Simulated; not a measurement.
# SnO: the cost of one run

Method: DFT PBE+D3(BJ), scalar-relativistic, plane waves, PAW.

7 further runs of the same task are left out: 7 set aside as unsound or not needed.

### 1 Starting point

Symmetry: Pm, No. 6, monoclinic system. Conventional cell: a = 3.940 Å, b = 3.376 Å, c = 22.827 Å, α = 90.00°, β = 90.00°, γ = 90.00°. Sn (site symmetry m) has 3 O at 2.14 to 2.17 Å as nearest neighbours. O (site symmetry m) is surrounded by 3 Sn at 2.14 to 2.17 Å.

Coordinates:

```cif
data_structure
_symmetry_space_group_name_H-M 'Pm'
_symmetry_Int_Tables_number 6
_cell_length_a 3.9397
_cell_length_b 3.3763
_cell_length_c 22.8268
_cell_angle_alpha 90.000
_cell_angle_beta 90.000
_cell_angle_gamma 90.000
_cell_volume 303.63
loop_
_atom_site_label
_atom_site_type_symbol
_atom_site_symmetry_multiplicity
_atom_site_Wyckoff_symbol
_atom_site_fract_x
_atom_site_fract_y
_atom_site_fract_z
_atom_site_occupancy
Sn1 Sn 1 a 0.12895 0.00000 0.31382 1
Sn2 Sn 1 b 0.62895 0.50000 0.19714 1
O1 O 1 b 0.43105 0.50000 0.28463 1
O2 O 1 a 0.93105 0.00000 0.22632 1
Sn3 Sn 1 b 0.87895 0.50000 0.59697 1
Sn4 Sn 1 a 0.37895 0.00000 0.48029 1
O3 O 1 a 0.18105 0.00000 0.56778 1
O4 O 1 b 0.68105 0.50000 0.50947 1
```

This is the geometry of the first run shown, built on a cell relaxed beforehand with the same method.

### 2 What is varied

Atoms count from 1 in the order of the input.

The upper layer of a bilayer is slid over the lower one; relaxed at each slide: nothing; the origin of the map has Sn6 above Sn1; the distance between the facing planes is held at 3.80 Å.

The axes are (1) slide of the upper layer along the first cell vector, from Sn6 above Sn1: 8 values from 0.000 to 0.875, periodic; (2) slide of the upper layer along the second cell vector, from Sn6 above Sn1: 8 values from 0.000 to 0.875, periodic.

Nothing else is relaxed. Points are written as (first, second).

The two vectors of the plane (Å): (3.940, 0.000, 0.000); (0.000, 3.376, 0.000).

### 3 The run at (2/8, 0/8) of the map's two axes

The cell repeats along c, and a dipole correction in the vacuum removes the field between the copies.

Input file input.yaml:

```yaml
crystal:
  lattice:
    - [3.9397257363, 0.0, 0.0]
    - [0.0, 3.3762903393, 0.0]
    - [0.0, 0.0, 22.826812096]
  atoms:
    - { symbol: Sn, position: [0.1289479772, 0.25, 0.3138154385] }
    - { symbol: Sn, position: [0.6289479772, 0.75, 0.1971365945] }
    - { symbol: O, position: [0.4310520228, 0.75, 0.2846288094] }
    - { symbol: O, position: [-0.0689479772, 0.25, 0.2263232236] }
    - { symbol: Sn, position: [-0.1210520228, -0.25, 0.5969651846] }
    - { symbol: Sn, position: [0.3789479772, 0.25, 0.4802863405] }
    - { symbol: O, position: [0.1810520228, 0.25, 0.5677785554] }
    - { symbol: O, position: [-0.3189479772, -0.25, 0.5094729697] }
basis:
  ecutwfc: 420
kpoints:
  mp_grid: { grid: [7, 8, 1] }
hamiltonian:
  xc: pbe
  pseudopotentials: { kind: paw, paw: { folder: soft_1 } }
  dispersion: d3bj
scf:
  occupations: { method: gaussian, width: 0.05 }
output:
  forces: true
  eigenvalues: true
efield:
  axis: 3
  dipole_correction: true
  ramp_width: 0.04
```

The run is started by

```
dft run input.yaml --threads 2 --pin off --max-ram 6144MiB --backend cpu --events-out ev --progress --plain --runs-dir out
```

What time and memory should one allow on 2 threads of Intel Xeon 6975P-C (Granite Rapids), shared host?

About 9 s, with a peak of 0.64 GiB.
